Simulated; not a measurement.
# C2H4O2SSi: geometry optimisation

What geometry does C2H4O2SSi take? Aim: a geometry optimisation, for C2H4O2SSi, run from a script.

Computed with an electronic-structure code through its Python package. Level of theory: PBE/cc-pVDZ.

## 1. The structure

Bond lengths: O1–C2 1.278 Å, C2–O3 1.393 Å, O3–C4 1.415 Å, C4–Si5 1.822 Å, C2–S6 1.786 Å, Si5–S6 2.120 Å, C4–H7 1.063 Å, C4–H8 1.127 Å, Si5–H9 1.501 Å, Si5–H10 1.471 Å. Angles (14 of 17 angles, heavy atoms first): O1–C2–O3 120.6°, O1–C2–S6 120.2°, O3–C2–S6 119.2°, C2–O3–C4 115.9°, O3–C4–Si5 116.3°, C4–Si5–S6 94.4°, C2–S6–Si5 93.8°, O3–C4–H7 110.0°, O3–C4–H8 103.2°, Si5–C4–H7 113.0°, Si5–C4–H8 107.7°, C4–Si5–H9 117.0°, C4–Si5–H10 112.9°, S6–Si5–H9 108.3°.

No structure file is read: the coordinates are typed or built in the script.

## 2. The code

File c2h4o2ssi_opt.py:

```python
import dft
import numpy as np

GEOMETRY = """
O     1.05870   -1.90230    2.08090
C     0.59390   -1.05270    1.24700
O     0.14690   -1.46250   -0.00750
C    -0.21790   -0.42780   -0.90180
Si   -0.24020    1.26080   -0.21680
S     0.54080    0.68210    1.66760
H     0.34930   -0.50480   -1.79770
H    -1.27450   -0.69590   -1.18890
H    -1.58510    1.88910    0.00450
H     0.71120    2.16280   -0.88430
"""


def main() -> None:
    molecule = dft.Crystal.molecule()
    for line in GEOMETRY.strip().splitlines():
        symbol, *xyz = line.split()
        molecule = molecule.atom(symbol, [float(v) for v in xyz])

    base = (
        molecule.calculation()
        .basis(gaussian="cc-pVDZ")
        .functional("pbe")
        .accuracy("medium")
    )
    symbols = [site.symbol for site in molecule.cartesian_sites]
    start = np.array([site.position_ang for site in molecule.cartesian_sites], dtype=float)
    def progress(event):
        if event["event"] == "relax_step":
            row = event["data"]
            print(f"step {row['step']:3d}  E = {row['lagrangian_ev']:.6f} eV  max force {row['allowed_force_max_ev_ang']:.4f} eV/A")


    report = base.relax(force_tolerance=0.01).session().plan().execute(on_event=progress).report
    end = np.array(report["positions_ang"])

    print("reference energy %16.6f eV" % report["reference_energy_ev"])
    print("total energy     %16.6f eV" % report["free_energy_ev"])
    print("occupied (up, down):", report["n_occupied"], " virtual:", report["n_virtual"], " frozen:", report["n_frozen"])

    print("bond        before    after (A)")
    for i, j in [(0, 1), (1, 2), (1, 5), (2, 3), (3, 4), (3, 6), (3, 7), (4, 5), (4, 8), (4, 9)]:
        d0, d1 = (np.linalg.norm(xyz[i] - xyz[j]) for xyz in (start, end))
        print(f"{symbols[i]}{i}-{symbols[j]}{j}".ljust(10), f"{d0:8.4f} {d1:8.4f}")
    for i, j, k in [(0, 1, 2), (0, 1, 5), (2, 1, 5), (1, 2, 3), (2, 3, 4), (2, 3, 6), (2, 3, 7), (4, 3, 6)]:
        u, v = end[i] - end[j], end[k] - end[j]
        print(f"angle {symbols[i]}{i}-{symbols[j]}{j}-{symbols[k]}{k}: {np.degrees(np.arccos(np.clip(u @ v / np.linalg.norm(u) / np.linalg.norm(v), -1, 1))):.2f} deg")


if __name__ == "__main__":
    main()
```

## 3. The run

The run is started by

```
> python c2h4o2ssi_opt.py
```

Standard output:

```text
step   1  E = -24931.157568 eV  max force 3.8958 eV/A
step   2  E = -24931.517394 eV  max force 2.2277 eV/A
step   3  E = -24931.579293 eV  max force 1.0094 eV/A
step   4  E = -24931.506079 eV  max force 2.2514 eV/A
step   5  E = -24931.639923 eV  max force 0.2846 eV/A
step   6  E = -24931.646987 eV  max force 0.1838 eV/A
step   7  E = -24931.647824 eV  max force 0.0213 eV/A
step   8  E = -24931.648151 eV  max force 0.0165 eV/A
step   9  E = -24931.648051 eV  max force 0.1410 eV/A
step  10  E = -24931.647953 eV  max force 0.1073 eV/A
step  11  E = -24931.648386 eV  max force 0.0281 eV/A
step  12  E = -24931.648320 eV  max force 0.1479 eV/A
step  13  E = -24931.644620 eV  max force 0.3171 eV/A
step  14  E = -24931.648769 eV  max force 0.0230 eV/A
step  15  E = -24931.649286 eV  max force 0.0843 eV/A
step  16  E = -24931.649556 eV  max force 0.0816 eV/A
step  17  E = -24931.650192 eV  max force 0.0595 eV/A
step  18  E = -24931.650426 eV  max force 0.0469 eV/A
step  19  E = -24931.650470 eV  max force 0.0659 eV/A
step  20  E = -24931.650579 eV  max force 0.0244 eV/A
step  21  E = -24931.650609 eV  max force 0.0399 eV/A
step  22  E = -24931.650724 eV  max force 0.0076 eV/A
reference energy    -24931.650757 eV
total energy        -24931.650757 eV
occupied (up, down): [31, 31]  virtual: [81, 81]  frozen: 0
bond        before    after (A)
O0-C1        1.2780   1.2041
C1-O2        1.3934   1.3650
C1-S5        1.7858   1.8500
O2-C3        1.4154   1.4409
C3-Si4       1.8224   1.9277
C3-H6        1.0631   1.1112
C3-H7        1.1273   1.1079
Si4-S5       2.1203   2.1561
Si4-H8       1.5008   1.5071
Si4-H9       1.4712   1.5060
angle O0-C1-O2: 121.67 deg
angle O0-C1-S5: 120.97 deg
angle O2-C1-S5: 117.36 deg
angle C1-O2-C3: 120.80 deg
angle O2-C3-Si4: 110.83 deg
angle O2-C3-H6: 108.34 deg
angle O2-C3-H7: 106.52 deg
angle Si4-C3-H6: 110.28 deg
```

Wall time 2.1 min (1 thread of Arm Neoverse V1, shared host); peak memory 0.23 GiB.

Lines on the test bed's own set-up are left out of the output.

## 4. The run's own record

The report of the run holds:

```tsv
item	value
SCF cycles in all	187
orbitals	112
total energy (eV)	-24931.65076
```

## 5. Path of the relaxation

Step by step:

| step | E - E(step 1) (eV) | largest force component (eV/Å) |
| --- | --- | --- |
| 1 | 0.0000 | 3.8958 |
| 2 | -0.3598 | 2.2277 |
| 3 | -0.4217 | 1.0094 |
| 4 | -0.3485 | 2.2514 |
| 5 | -0.4824 | 0.2846 |
| 6 | -0.4894 | 0.1838 |
| 7 | -0.4903 | 0.0213 |
| 8 | -0.4906 | 0.0165 |
| 9 | -0.4905 | 0.1410 |
| 10 | -0.4904 | 0.1073 |
| 11 | -0.4908 | 0.0281 |
| 12 | -0.4908 | 0.1479 |
| 13 | -0.4871 | 0.3171 |
| 14 | -0.4912 | 0.0230 |
| 15 | -0.4917 | 0.0843 |
| 16 | -0.4920 | 0.0816 |
| 17 | -0.4926 | 0.0595 |
| 18 | -0.4929 | 0.0469 |
| 19 | -0.4929 | 0.0659 |
| 20 | -0.4930 | 0.0244 |
| 21 | -0.4930 | 0.0399 |
| 22 | -0.4932 | 0.0076 |

Step 1 is the start. Steps 4, 9, 10, 12, 13 were tried and not accepted.

Before: Bond lengths: O1–C2 1.278 Å, C2–O3 1.393 Å, O3–C4 1.415 Å, C4–Si5 1.822 Å, C2–S6 1.786 Å, Si5–S6 2.120 Å, C4–H7 1.063 Å, C4–H8 1.127 Å, Si5–H9 1.501 Å, Si5–H10 1.471 Å. Angles (14 of 17 angles, heavy atoms first): O1–C2–O3 120.6°, O1–C2–S6 120.2°, O3–C2–S6 119.2°, C2–O3–C4 115.9°, O3–C4–Si5 116.3°, C4–Si5–S6 94.4°, C2–S6–Si5 93.8°, O3–C4–H7 110.0°, O3–C4–H8 103.2°, Si5–C4–H7 113.0°, Si5–C4–H8 107.7°, C4–Si5–H9 117.0°, C4–Si5–H10 112.9°, S6–Si5–H9 108.3°.

After: Bond lengths: O1–C2 1.204 Å, C2–O3 1.365 Å, O3–C4 1.441 Å, C4–Si5 1.928 Å, C2–S6 1.850 Å, Si5–S6 2.156 Å, C4–H7 1.111 Å, C4–H8 1.108 Å, Si5–H9 1.507 Å, Si5–H10 1.506 Å. Angles (14 of 17 angles, heavy atoms first): O1–C2–O3 121.7°, O1–C2–S6 121.0°, O3–C2–S6 117.4°, C2–O3–C4 120.8°, O3–C4–Si5 110.8°, C4–Si5–S6 93.9°, C2–S6–Si5 93.8°, O3–C4–H7 108.3°, O3–C4–H8 106.5°, Si5–C4–H7 110.3°, Si5–C4–H8 112.5°, C4–Si5–H9 113.6°, C4–Si5–H10 112.1°, S6–Si5–H9 113.3°.

## 6. Outcome

| quantity | value |
| --- | --- |
| total energy | -24931.6508 eV |
| dipole moment | 4.24 D |
| moves of the relaxation | 16 |
| energy gained | 0.493 eV |
| last largest force component | 0.0076 eV/Å |

The relaxation took 16 moves; the largest shift is 0.264 Å, of atom 6 (S). The end point is the stationary point reached from this start; no frequency run checks that it is a minimum, and the basis set is modest.
